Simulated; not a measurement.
# C2H8AsN: shift of H11 from N4 to As3, part 4 of 4

Wanted: the energy profile along the shift of H11 from N4 to As3, from relaxed end points and a band of images. SMILES of the start: CC[AsH]N.

RKS PBE-D4/def2-SVP. Earlier steps stand in the parts before.

### 17 The log goes on: dynamics from the highest image of the converged band

The log, continued (excerpt; [...] marks lines left out):

```text
md step    64: t =    32.00 fs  T =  1116.0 K  F+E_penalty+E_count = -64509.23668933 eV  E_kin = 1.442601 eV  conserved = -64507.79408860 eV  (31 SCF iters, 3 dispersion substeps)
[...]
md step    83: t =    41.50 fs  T =   453.2 K  F+E_penalty+E_count = -64508.37764413 eV  E_kin = 0.585773 eV  conserved = -64507.79187125 eV  (30 SCF iters, 3 dispersion substeps)
[...]
md step   121: t =    60.50 fs  T =   359.0 K  F+E_penalty+E_count = -64508.25590881 eV  E_kin = 0.463990 eV  conserved = -64507.79191873 eV  (32 SCF iters, 3 dispersion substeps)
[...]
md step   140: t =    70.00 fs  T =   792.6 K  F+E_penalty+E_count = -64508.81628953 eV  E_kin = 1.024472 eV  conserved = -64507.79181719 eV  (31 SCF iters, 3 dispersion substeps)
md step   141: t =    70.50 fs  T =   828.8 K  F+E_penalty+E_count = -64508.86450940 eV  E_kin = 1.071353 eV  conserved = -64507.79315598 eV  (31 SCF iters, 3 dispersion substeps)
```

### 18 The output, continued: dynamics from the highest image of the converged band

Output, continued (excerpt; [...] marks lines left out):

```text
md step   142: t =    71.00 fs  T =   873.2 K  F+E_penalty+E_count = -64508.92313431 eV  E_kin = 1.128707 eV  conserved = -64507.79442764 eV  (31 SCF iters, 3 dispersion substeps)
[...]
md step   156: t =    78.00 fs  T =   518.6 K  F+E_penalty+E_count = -64508.46280006 eV  E_kin = 0.670317 eV  conserved = -64507.79248334 eV  (32 SCF iters, 3 dispersion substeps)
[...]
Atom 8 at    -1.284169     0.044753    -0.742342 Å, force    -0.206889     0.191811    -0.223862 eV/Å
Atom 9 at     1.861560    -0.569190     0.962244 Å, force     0.338861     0.361340    -0.665305 eV/Å
Atom 10 at     0.542857    -0.787886    -1.544530 Å, force     1.476665    -0.295976     0.970268 eV/Å
Atom 11 at     0.468599    -3.319643     0.546222 Å, force     0.325668    -0.113084     0.032396 eV/Å
Dipole moment:     0.345106     0.525338    -0.155450 e Å
```

Run time: 7.4 min. Hardware: 2 threads of Arm Neoverse V1, shared host; peak memory 0.18 GiB.

### 19 The trajectory

One step in 11; energies are changes from step 0:

```csv
time (fs),T (K),potential energy change (meV/atom),total energy change (meV/atom),H11–N4 (Å),H11–As3 (Å)
0.0,100,0.0,0.00,1.87,1.55
5.5,59,4.5,0.01,1.81,1.55
11.0,45,5.9,0.01,1.79,1.54
16.5,54,4.9,0.02,1.85,1.54
22.0,114,-1.5,0.02,1.99,1.53
27.5,418,-34.2,0.07,2.29,1.53
33.0,1215,-120.2,-0.14,2.84,1.64
38.5,816,-77.1,-0.03,3.29,1.81
44.0,446,-37.3,0.03,3.28,1.73
49.5,730,-67.9,-0.04,3.02,1.44
55.0,682,-62.8,-0.07,3.15,1.66
60.5,359,-27.8,0.07,3.22,1.84
66.0,1045,-102.0,-0.24,2.87,1.55
71.5,910,-87.4,-0.20,2.71,1.45
77.0,571,-50.7,0.02,2.92,1.80
82.5,440,-36.6,0.03,2.72,1.69
88.0,838,-79.6,-0.09,2.43,1.47
93.5,579,-51.6,0.02,2.64,1.69
99.0,724,-67.3,-0.06,2.87,1.72
100.0,770,-72.2,-0.10,2.89,1.69
```

time (fs), T (K) and a bar:
```
      0.0        100 ##
      4.5         64 #
      8.5         23 
     13.0         28 
     17.5         50 #
     21.5        105 ##
     26.0        272 ######
     30.5        874 ######################
     35.0       1209 ##############################
     39.0        741 ##################
     43.5        428 ##########
     48.0        715 #################
     52.0        775 ###################
     56.5        517 ############
     61.0        379 #########
     65.0        952 ########################
     69.5        780 ###################
     74.0        829 ####################
     78.5        502 ############
     82.5        440 ###########
     87.0        805 ####################
     91.5        721 ##################
     95.5        515 ############
    100.0        770 ###################
```

The last frame stands with the bonds of end B.

### 20 Outcome

The summary covers parts 1 to 4.

| quantity | value |
| --- | --- |
| end A | 15 moves, 0.422 eV lower |
| end B | 8 moves, 2.694 eV lower |
| first band: barrier forwards | 3.64 eV |
| first band: barrier backwards | 1.72 eV |
| first band: second end relative to first | +1.911 eV |
| first band: highest image | 7 of 0 to 10, climbing |
| first band: band iterations | 10 |
| imaginary modes at the top | 1083i cm⁻¹ |
| second band | top 3.466 eV above image 0, 15 iterations, 9 inner images |
| time, first and second band | 3.6 min and 5.2 min |
| third band | not converged, 60 iterations, 9 inner images |
| time, first and third band | 3.6 min and 18 min |
| trajectory at 300 K, after 100 fs | with the bonds of end A, at 1163 K |
| trajectory at 100 K, after 100 fs | with the bonds of end B, at 770 K |

**Reading.** In the first band: the top lies 3.64 eV above the first end, or 141 kT at room temperature, which at an assumed attempt frequency of 10^13 s⁻¹ means a rate near 10^-48 s⁻¹. The second end lies 1.91 eV above the first, so the way back costs 1.72 eV. By distance, end A alone has N4–H11 and end B alone has As3–H11. One imaginary mode, as a first-order saddle point has. The second band's top lies 170 meV below the first's. As for the second band: a straight start path can drive atoms close together in the first iterations. These are electronic energies, with no zero-point or thermal terms. Tunnelling, which matters where hydrogen moves, is missing too. Semilocal functionals tend to give barriers that are too low.
